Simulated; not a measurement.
**C2H3ClS: energies of removing a hydrogen, by script**

A script is to give energies of removing a hydrogen; the system is C2H3ClS.

Computed with an electronic-structure code through its Python package. Level of theory: r2SCAN+D4/cc-pVDZ.

## Step 1: The structure

Bond lengths: C1–C2 1.278 Å, C2–S3 1.693 Å, C2–Cl4 1.706 Å, C1–H5 1.072 Å, C1–H6 1.150 Å, S3–H7 1.347 Å. Angles: C1–C2–S3 120.3°, C1–C2–Cl4 123.7°, S3–C2–Cl4 116.0°, C2–C1–H5 126.7°, C2–C1–H6 121.8°, H5–C1–H6 111.4°, C2–S3–H7 99.7°.

The script holds or builds the structure itself.

## Step 2: The code

Input file run_bde.py:

```python
"""Cost of removing each kind of hydrogen from C2H3ClS, fragments frozen."""

import dft as az


def energy(molecule, charge=0, unpaired=0):
    calc = molecule.calculation().basis(gaussian="cc-pVDZ").functional("r2scan", dispersion="d4")
    if charge:
        calc = calc.charge(charge)
    if unpaired:
        calc = calc.spin("collinear", total=unpaired)
    return calc.run(threads=1).report["free_energy_ev"]

def without(molecule, index):
    rest = az.Crystal.molecule()
    for i, site in enumerate(molecule.cartesian_sites):
        if i != index:
            rest = rest.atom(site.symbol, site.position_ang)
    return rest


def main() -> None:
    mol = (
        az.Crystal.molecule()
        .atom("C", (-0.6863, 0.8265, 0.2582))
        .atom("C", (0.0147, -0.1581, -0.158))
        .atom("S", (1.3533, -0.6895, 0.7315))
        .atom("Cl", (-0.2857, -0.9807, -1.6222))
        .atom("H", (-0.5154, 1.4057, 1.1436))
        .atom("H", (-1.5936, 1.2164, -0.3306))
        .atom("H", (1.7742, -1.6883, -0.0683))
    )

    whole = energy(mol, 0)
    hydrogen = energy(az.Crystal.molecule().atom("H", (0, 0, 0)), 0, 1)
    print(f"E(molecule) = {whole:.5f} eV, E(H) = {hydrogen:.5f} eV")
    for index in [5, 6]:
        radical = energy(without(mol, index), 0, 1)
        print(f"H{index}: homolysis {23.060548 * (radical + hydrogen - whole):.1f} kcal/mol")
        anion = energy(without(mol, index), -1)
        print(f"H{index}: loss of a proton {23.060548 * (anion - whole):.1f} kcal/mol")


if __name__ == "__main__":
    main()
```

## Step 3: The input behind the calls

The engine receives this input (first run):

```yaml
crystal:
  periodic: [false, false, false]
  atoms:
    - { symbol: C, position_ang: [-0.6863, 0.8265, 0.2582] }
    - { symbol: C, position_ang: [0.0147, -0.1581, -0.158] }
    - { symbol: S, position_ang: [1.3533, -0.6895, 0.7315] }
    - { symbol: Cl, position_ang: [-0.2857, -0.9807, -1.6222] }
    - { symbol: H, position_ang: [-0.5154, 1.4057, 1.1436] }
    - { symbol: H, position_ang: [-1.5936, 1.2164, -0.3306] }
    - { symbol: H, position_ang: [1.7742, -1.6883, -0.0683] }
basis:
  gaussian:
    orbitals: cc-pVDZ
hamiltonian:
  xc: r2scan
  dispersion: d4
```

## Step 4: Running it

Started as:

```bash
$ python run_bde.py
```

Standard output:

```text
E(molecule) = -25477.22932 eV, E(H) = -13.58415 eV
H5: homolysis 113.8 kcal/mol
H5: loss of a proton 404.5 kcal/mol
H6: homolysis 80.1 kcal/mol
H6: loss of a proton 346.5 kcal/mol
```

Run time: 35 s. Hardware: 1 thread of Arm Neoverse V1, shared host; peak memory 0.23 GiB.

## Step 5: Inputs of later runs

The engine's inputs for some of the other runs:

Run 2, against run 1:

```diff
@@ -4,7 +4 @@
-    - { symbol: C, position_ang: [-0.6863, 0.8265, 0.2582] }
-    - { symbol: C, position_ang: [0.0147, -0.1581, -0.158] }
-    - { symbol: S, position_ang: [1.3533, -0.6895, 0.7315] }
-    - { symbol: Cl, position_ang: [-0.2857, -0.9807, -1.6222] }
-    - { symbol: H, position_ang: [-0.5154, 1.4057, 1.1436] }
-    - { symbol: H, position_ang: [-1.5936, 1.2164, -0.3306] }
-    - { symbol: H, position_ang: [1.7742, -1.6883, -0.0683] }
+    - { symbol: H, position_ang: [0.0, 0.0, 0.0] }
@@ -16,0 +11,3 @@
+magnetization:
+  spin_polarized: true
+  initial_magnetization: 1.0
```

Run 3, against run 1:

```diff
@@ -9 +8,0 @@
-    - { symbol: H, position_ang: [-1.5936, 1.2164, -0.3306] }
@@ -16,0 +16,3 @@
+magnetization:
+  spin_polarized: true
+  initial_magnetization: 1.0
```

Run 6, against run 1:

```diff
@@ -10 +9,0 @@
-    - { symbol: H, position_ang: [1.7742, -1.6883, -0.0683] }
@@ -16,0 +16 @@
+total_charge: -1.0
```

## Step 6: What the script built

Run 6 starts from these 6 atoms:

```xyz
6

C    -0.686    0.827    0.258
C     0.015   -0.158   -0.158
S     1.353   -0.690    0.732
Cl   -0.286   -0.981   -1.622
H    -0.515    1.406    1.144
H    -1.594    1.216   -0.331
```

## Step 7: The runs side by side

One row for each of the 6 runs:

| run | system | unpaired or total moment | energy (eV) | <S²> | SCF cycles | CPU time (s) |
| --- | --- | --- | --- | --- | --- | --- |
| 1 | C2H3ClS | not set | -25477.2293 | 0.00 | 18 | 4.3 |
| 2 | H | 1 | -13.5842 | 0.75 | 5 | 0.28 |
| 3 | C2H2ClS | 1 | -25458.7114 | 0.77 | 26 | 9.1 |
| 4 | C2H2ClS, charge -1 | not set | -25459.6869 | 0.00 | 16 | 3.7 |
| 5 | C2H2ClS | 1 | -25460.1715 | 0.78 | 44 | 13 |
| 6 | C2H2ClS, charge -1 | not set | -25462.2037 | 0.00 | 17 | 3.9 |

Totals carry meaning only in balanced differences at one level of theory.

## Step 8: What came out

```
                                              quantity                               value
weakest bond to hydrogen among those tried (homolysis)  H6 (counted from 0), 80.1 kcal/mol
            easiest loss of a proton among those tried                  H6, 346.5 kcal/mol
                                         runs compared                                   6
```

What this shows: The fragments aren't relaxed and zero-point energy is left out, so these aren't bond dissociation enthalpies. Losing a bare proton in the gas phase costs far more than homolysis, as charges must be parted. All 6 runs converged, in 5 to 44 cycles. Caveats:
- The geometry is a force-field or estimated start, not a minimum of this method, and the basis set is short of its limit. All parts are taken at fixed geometry, without zero-point energy.
- Anions want diffuse functions, which this basis lacks.
